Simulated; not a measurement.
# LaBi (P6_3/mmc, relaxed from a wurtzite start): response to moved atoms and strain

How does LaBi (P6_3/mmc, relaxed from a wurtzite start) push back when it is distorted? Each run changes the relaxed cell in one way. This structure was made by substitution into a known type, so it needn't be the compound's stable form.

Computed with an electronic-structure code (DFT PBE, scalar-relativistic, plane waves, PAW, unless a step's input says otherwise).

1 further run of the same task is left out (set aside as unsound or not needed). Runs told in other sessions of the task aren't counted.

## Step 1: The system as given

Symmetry: P6_3/mmc, No. 194, hexagonal system. The conventional cell has a = 5.656 Å, b = 5.656 Å, c = 6.590 Å, α = 90.00°, β = 90.00°, γ = 120.00°. Around La (site symmetry -6m2) lie 5 Bi at 3.27 to 3.30 Å. Around Bi (site symmetry -6m2) lie 5 La at 3.27 to 3.30 Å.

Coordinates:

```
La Bi
1.0
     5.65612    0.00000    0.00000
    -2.82806    4.89834    0.00000
     0.00000    0.00000    6.59019
La Bi
2 2
Cartesian
  2.8281 1.6328 0.4125
  0.0000 3.2656 3.7076
  2.8281 1.6328 3.7076
  0.0000 3.2656 0.4126
```

An earlier run at PBE left this cell at 45.646 Å³/atom and 0.01 GPa (8×8×4 mesh).

The changes: atom 4 (Bi) moved 0.2 Å along x; atom 2 (La) moved 0.05 Å along y; strain e5 = +0.02, atoms carried along; strain e3 = +0.03, atoms carried along; all atoms moved at random (σ = 0.03 Å), cell strained at random (1 %); all atoms moved at random (σ = 0.1 Å), cell strained at random (1 %).

## Step 2: Atom 4 (Bi) moved 0.2 Å along x

Input file input.yaml:

```yaml
crystal:
  lattice:
    - [5.6561181005, 0.0, 0.0]
    - [-2.8280590502, 4.8983419618, 0.0]
    - [0.0, 0.0, 6.5901852512]
  atoms:
    - { symbol: La, position: [0.6666666667, 0.3333333333, 0.0626] }
    - { symbol: La, position: [0.3333333333, 0.6666666667, 0.5626] }
    - { symbol: Bi, position: [0.6666666667, 0.3333333333, 0.5626] }
    - { symbol: Bi, position: [0.3686932739, 0.6666666667, 0.0626] }
basis:
  ecutwfc: 420
  ecutrho_ratio: 4
kpoints:
  mp_grid: { grid: [8, 8, 4] }
hamiltonian:
  xc: pbe
scf:
  occupations: { method: gaussian, width: 0.05 }
output:
  forces: true
  stress: true
  eigenvalues: true
  write_density: true
  write_potential: true
  elf: true
  volumetric_format: npy
```

On the command line:

```
dft run input.yaml --threads 2 --pin off --max-ram 2662MiB --backend cpu --events-out ev --progress --plain --runs-dir out
```

Output:

```text
Warning: RAYON_NUM_THREADS=2 ignored (pool sized by the plan → 2); use --threads N
Engine: dft, aarch64-unknown-linux-gnu
Pseudopotentials: kind: paw
Pseudopotential: La, paw, valence charge 11, recommended cutoff 420 eV (normal), La.paw
Pseudopotential: Bi, paw, valence charge 15, recommended cutoff 420 eV (normal), Bi.paw
Functional definition: PBE
  parameter kappa = 0.804
  parameter beta = 0.06672455060314922
  exchange = pbe_x(kappa = kappa, mu = beta*pi^2/3)
  correlation = pbe_c(beta = beta)
Crystal: 4 atoms, lattice volume = 182.585 Å³
Basis set: ecut = 420 eV, 3587 PW (Γ), exchange–correlation on 80×80×90 points (8 copies of the dense FFT grid, shifted against one another)
Bands: 32, of which v1, the nominal top of the filled ones, is band 26 counted from 1 (25 counted from 0)
Symmetry: 2 space group operations
Space group: Pm (ITA 6), of the structure as read, at distance tolerance 5.7e-5 Å
k-points: 102 of 256 (time reversal used)
Non-local potential: La, projectors of the file, l = 0: 3, l = 1: 2, l = 2: 2, l = 3: 3
Non-local potential: Bi, projectors of the file, l = 0: 2, l = 1: 2, l = 2: 2, l = 3: 2
PAW form: soft (Blöchl's): semilocal exchange-correlation on the pseudo side does not see the compensation charge
PAW one-centre angular grid: La, 590 points (default); XC on 64 Gauss nodes
PAW one-centre angular grid: Bi, 590 points (default); XC on 64 Gauss nodes
Initial density: superposition of atomic densities (neutral atoms: chi_scale 0, normalization atom), corrected by the library's trained network
Initial wavefunctions: pseudopotential atomic-orbital guess
Functional: x = pbe(κ = 0.804, μ = 0.2195149727645171), c = pbe(β = 0.06672455060314922)
SCF iter   1: F=—  HF=-37296.493158 eV  |F-HF|=—  |Δ(HF+E_count)|=         —  Δρ=2.04e-3  dr2=1.18e-2  ethr=1.77e-3  ⟨swp⟩=6.9  Hψ=14670  notcnv=0
preconditioner: auto → Resta (q_TF=auto, 2.213 Å⁻¹)  ε∞=6.1  [insulator: Δε(μ)=0.169 eV  Ē_g=4.882 eV  σ=0.050 eV  W_gap=0.60  n_scr=22 (ndim 8)  ℏωp=11.0 eV  f_vac=0.115  D(μ)=0.29/eV (n_scr^D=0)  ε∞_Penn≈6.1]
SCF iter   2: F=—  HF=-37296.493264 eV  |F-HF|=—  |Δ(HF+E_count)|=   1.06e-4  Δρ=1.16e-3  dr2=4.57e-3  ethr=2.27e-5  ⟨swp⟩=3.6  Hψ=7723  notcnv=0  defer=120
preconditioner: auto → Kerker (q_TF=auto, 2.213 Å⁻¹)  [metal: Δε(μ)=0.032 eV  Ē_g=4.867 eV  σ=0.050 eV  W_gap=0.32  n_scr=22 (ndim 8)  ℏωp=11.0 eV  f_vac=0.113  D(μ)=0.26/eV (n_scr^D=0)]
SCF iter   3: F=—  HF=-37296.493452 eV  |F-HF|=—  |Δ(HF+E_count)|=   1.87e-4  Δρ=2.49e-4  dr2=3.44e-4  ethr=8.78e-6  ⟨swp⟩=3.0  Hψ=4748  notcnv=0  defer=120
SCF iter   4: F=—  HF=-37296.493607 eV  |F-HF|=—  |Δ(HF+E_count)|=   1.55e-4  Δρ=1.15e-4  dr2=8.79e-5  ethr=6.62e-7  ⟨swp⟩=2.0  Hψ=4251  notcnv=0  defer=120
SCF iter   5: F=—  HF=-37296.493708 eV  |F-HF|=—  |Δ(HF+E_count)|=   1.01e-4  Δρ=5.50e-5  dr2=1.75e-5  ethr=1.69e-7  ⟨swp⟩=2.2  Hψ=4899  notcnv=0  defer=120
SCF iter   6: F=—  HF=-37296.493732 eV  |F-HF|=—  |Δ(HF+E_count)|=   2.38e-5  Δρ=2.48e-5  dr2=2.23e-6  ethr=3.37e-8  ⟨swp⟩=2.0  Hψ=4556  notcnv=0  defer=120
SCF iter   7: F=—  HF=-37296.493735 eV  |F-HF|=—  |Δ(HF+E_count)|=   3.29e-6  Δρ=7.56e-6  dr2=2.11e-7  ethr=4.29e-9  ⟨swp⟩=2.1  Hψ=4937  notcnv=0  defer=120
SCF iter   8: F=-37296.493736 eV  HF=-37296.493736 eV  |F-HF|=2.25e-8  |Δ(HF+E_count)|=   2.24e-7  Δρ=2.54e-6  dr2=2.40e-8  ethr=1.92e-10  ⟨swp⟩=21.2  Hψ=30286  notcnv=0
SCF 1 converged in 8 iterations: F = -37296.493736 eV  dr2 = 2.40e-8
SCF converged after 8 iterations
Free energy (F): -37296.493736 eV
Harris-Foulkes:  -37296.493736 eV  (|F-HF|=2.25e-8)
Internal energy: -37296.493453 eV  (E = F + TS)
E sigma→0 (E₀):  -37296.493594 eV
Entropy (-TS):   -0.000283 eV (-0.071 meV/atom)
Fermi energy:    7.440716 eV
--- Per-component energies (eV) ---
  E_band       = -442.970794
  E_kinetic    = 988.959344
  E_local      = -4822.370299  (includes V_loc(G=0)·N_el)
  E_nonlocal   = 1306.386170
  E_hartree    = 1682.606026
  E_xc         = -578.026697
  E_vxc        = -579.849407  (∫ρ·V_xc dr)
  E_paw        = -32161.408872  (= ΣΔE_a)
  E_vpaw       = -701.307814  (= ΣTr[D̂ρ^β])
  E_aug_tail   = -0.000885  (compensation charges beyond the density's cutoff)
  E_ewald      = -3712.638238
  E_smearing   = -0.000283  (= −TS)
  E_closure    = 0.000000  (closes the sum)
  Σ components = -37296.493736   (vs F -37296.493736, Δ=0.00e0)
--- Forces (eV/Å), atoms counted from 1 ---
  atom   1  La     0.66149981    -0.14563418     0.00000000
  atom   2  La     0.06989945     0.00468537     0.00000000
  atom   3  Bi     0.03040123    -0.01011577     0.00000000
  atom   4  Bi    -0.76188684     0.15107000    -0.00000000
  max |Σ_I F_I| component: 8.64e-5 eV/Å
--- Stress (GPa, compression-positive) ---
        0.403598      -1.013023       0.000000
       -1.013023       0.218590      -0.000000
        0.000000      -0.000000      -0.081400
  P = ⅓ Tr σ = 0.1803 GPa (1.803 kbar)
--- Band table (eV; the first three rows and the last of 102) ---
  k-point 0: bands = ["-25.8114", "-25.7832", "-14.3503", "-14.3305", "-14.3249", "-14.3201", "-14.3156", "-14.3152", "-14.2964", "-14.2903", "-14.2801", "-14.2757", "-9.5542", "-9.5189", "-9.5128", "-9.4505", "-9.4481", "-9.3911", "-2.8755", "-2.5342", "5.7578", "5.7885", "5.8195", "5.9534", "6.0126", "7.4295", "8.1105", "8.1738", "8.3260", "8.7941", "8.8023", "8.8566"]
  k-point 1: bands = ["-25.8103", "-25.7837", "-14.3543", "-14.3338", "-14.3306", "-14.3245", "-14.3163", "-14.3161", "-14.2948", "-14.2893", "-14.2805", "-14.2765", "-9.5314", "-9.5070", "-9.5032", "-9.4593", "-9.4558", "-9.4119", "-2.7185", "-2.4687", "5.5003", "5.6925", "5.6961", "5.7202", "5.8091", "6.2701", "8.4157", "8.4406", "8.4610", "8.8007", "8.8059", "8.8117"]
  k-point 2: bands = ["-25.8090", "-25.7843", "-14.3592", "-14.3415", "-14.3342", "-14.3257", "-14.3171", "-14.3168", "-14.2931", "-14.2882", "-14.2809", "-14.2775", "-9.4986", "-9.4879", "-9.4874", "-9.4699", "-9.4590", "-9.4588", "-2.4821", "-2.4703", "5.2593", "5.2648", "5.6151", "5.6311", "5.6401", "5.6998", "8.6626", "8.6716", "8.7399", "8.7403", "8.7441", "8.7466"]
  k-point 101: bands = ["-25.8082", "-25.7832", "-14.3656", "-14.3476", "-14.3200", "-14.3185", "-14.3111", "-14.3017", "-14.2952", "-14.2890", "-14.2816", "-14.2787", "-9.6594", "-9.6416", "-9.5085", "-9.4954", "-9.3786", "-9.3724", "-2.2357", "-2.1885", "4.6357", "4.6675", "5.9867", "6.0206", "6.2174", "6.2721", "8.4869", "8.6088", "8.7375", "8.7376", "8.8092", "8.8253"]
```

Run time: 34 s. Hardware: 2 threads of Arm Neoverse V2, shared host; peak memory 0.71 GiB.

This gives: volume 45.646 Å³/atom, pressure 0.18 GPa, gap on the mesh 0.05 eV.

Forces on the atoms, as numbers:

```csv
atom,x (eV/Å),y (eV/Å),z (eV/Å)
La1,0.661,-0.146,0.000
La2,0.070,0.005,0.000
Bi3,0.030,-0.010,0.000
Bi4,-0.762,0.151,0.000
```

Density in a lattice plane of the grid's cell (edges 5.66 and 6.59 Å, at 0.333 of the third edge), which holds La and Bi.

Values in e/Å³, 12 rows by 10 columns:
```
0.05 0.06 0.06 0.06 0.07 0.20 0.71 0.85 0.33 0.07
0.04 0.03 0.04 0.04 0.05 0.09 0.18 0.20 0.12 0.06
0.04 0.03 0.03 0.04 0.07 0.16 0.32 0.36 0.21 0.09
0.07 0.04 0.04 0.05 0.13 0.43 1.82 2.47 0.67 0.18
0.09 0.06 0.06 0.07 0.18 0.95 5.64 6.96 2.05 0.27
0.08 0.05 0.05 0.06 0.16 0.69 4.07 5.13 1.35 0.23
0.05 0.03 0.03 0.04 0.10 0.26 0.65 0.80 0.37 0.13
0.04 0.03 0.03 0.04 0.06 0.11 0.20 0.22 0.14 0.07
0.04 0.04 0.05 0.05 0.05 0.11 0.29 0.35 0.16 0.05
0.06 0.07 0.08 0.08 0.09 0.42 1.34 1.48 0.72 0.11
0.08 0.09 0.11 0.11 0.15 0.92 1.59 1.45 1.40 0.22
0.07 0.08 0.10 0.10 0.13 0.72 1.67 1.62 1.17 0.18
```
Columns run along the first of these edges and rows up along the second, over one cell in 10 and 12 even steps from the bottom left corner. Atoms in the plane (fractional): La at (0.67, 0.06), Bi at (0.67, 0.56).

ELF in the same plane.

Ten even steps from ' ' (0.02) to '@' (0.84):
```
::==********++::....++@@@@@@@@@@%%==..  
..--==++++++==::    ..==**%%##**--..    
..::::------::....  ....::::::::....  ..
................::----==============--::
::          ..::==********++++********==
::          ..--++****++++++++++++****++
--          ..==****++==--::::==++++****
--..        ..==**++++--..    ::==++****
--..        ..==**++++--........==++****
--..        ..==****++==::....--==++****
--          ..--****++++========++****++
::          ..--++****++++++++++******++
..          ..::--==++++++++++++++++++--
......::::::::......::::::----::::::....
..::========--::..    ::==++++--..      
::==++******==::..  --##@@@@@@%%**::    
::==********++--..::##@@@@%%@@@@@@**..  
::++********++--..==%%@@++..::##@@%%--..
::++********++--::==@@@@==    **@@%%--..
::++********++--..--%%@@%%++**@@@@##::..
```
Columns run along the first of these edges and rows up along the second, over one cell in 20 and 20 even steps from the bottom left corner. Atoms in the plane (fractional): La at (0.67, 0.06), Bi at (0.67, 0.56).

Both are smooth fields of the valence electrons: close to the nuclei they are not physical.

The highest ELF values outside the cores: 0.61 beside Bi, off the lines to its neighbours, 1.6 Å from Bi.

## Step 3: Atom 2 (La) moved 0.05 Å along y

Input file input.yaml:

```yaml
crystal:
  lattice:
    - [5.6561181005, 0.0, 0.0]
    - [-2.8280590502, 4.8983419618, 0.0]
    - [0.0, 0.0, 6.5901852512]
  atoms:
    - { symbol: La, position: [0.6666666667, 0.3333333333, 0.0626] }
    - { symbol: La, position: [0.3384371011, 0.6768742023, 0.5626] }
    - { symbol: Bi, position: [0.6666666667, 0.3333333333, 0.5626] }
    - { symbol: Bi, position: [0.3333333333, 0.6666666667, 0.0626] }
basis:
  ecutwfc: 420
  ecutrho_ratio: 4
kpoints:
  mp_grid: { grid: [8, 8, 4] }
hamiltonian:
  xc: pbe
scf:
  occupations: { method: gaussian, width: 0.05 }
output:
  forces: true
  stress: true
  eigenvalues: true
```

On the command line:

```
dft run input.yaml --threads 2 --pin off --max-ram 2662MiB --backend cpu --events-out ev --progress --plain --runs-dir out
```

Output (excerpt; [...] marks lines left out):

```text
Warning: RAYON_NUM_THREADS=2 ignored (pool sized by the plan → 2); use --threads N
[...]
[... 4 set-up lines as earlier in the session ...]
[...]
Crystal: 4 atoms, lattice volume = 182.585 Å³
Basis set: ecut = 420 eV, 3587 PW (Γ), exchange–correlation on 80×80×90 points (8 copies of the dense FFT grid, shifted against one another)
Bands: 32, of which v1, the nominal top of the filled ones, is band 26 counted from 1 (25 counted from 0)
Symmetry: 4 space group operations
Space group: Amm2 (ITA 38), of the structure as read, at distance tolerance 5.7e-5 Å
k-points: 63 of 256 (time reversal used)
[...]
SCF iter   1: F=—  HF=-37296.562656 eV  |F-HF|=—  |Δ(HF+E_count)|=         —  Δρ=2.01e-3  dr2=1.17e-2  ethr=1.77e-3  ⟨swp⟩=6.8  Hψ=8988  notcnv=0
[...]
SCF iter   7: F=-37296.562762 eV  HF=-37296.562762 eV  |F-HF|=3.86e-8  |Δ(HF+E_count)|=   1.12e-6  Δρ=3.89e-6  dr2=5.01e-8  ethr=1.92e-10  ⟨swp⟩=16.2  Hψ=12761  notcnv=0
[...]
SCF converged after 7 iterations
Free energy (F): -37296.562762 eV
[...]
E sigma→0 (E₀):  -37296.562546 eV
Entropy (-TS):   -0.000433 eV (-0.108 meV/atom)
Fermi energy:    7.438475 eV
[...]
--- Forces (eV/Å), atoms counted from 1 ---
  atom   1  La     0.00000000     0.03188442    -0.00000000
  atom   2  La    -0.00000000    -0.21515904     0.00000000
  atom   3  Bi     0.00000000     0.16655948    -0.00000000
  atom   4  Bi     0.00000000     0.01672871     0.00000000
[...]
--- Stress (GPa, compression-positive) ---
       -0.230807       0.000000      -0.000000
        0.000000       0.309647      -0.000000
       -0.000000      -0.000000       0.001139
  P = ⅓ Tr σ = 0.0267 GPa (0.267 kbar)
--- Band table (eV; the first three rows and the last of 63) ---
[...]
```

Run time: 15 s. Hardware: 2 threads of Arm Neoverse V2, shared host; peak memory 0.58 GiB.

Result: volume 45.646 Å³/atom, pressure 0.03 GPa, no gap.

Forces on the atoms, as numbers:

```
atom  x (eV/Å)  y (eV/Å)  z (eV/Å)
 La1     0.000     0.032     0.000
 La2     0.000    -0.215     0.000
 Bi3     0.000     0.167     0.000
 Bi4     0.000     0.017     0.000
```

[end of part 1 of 2]
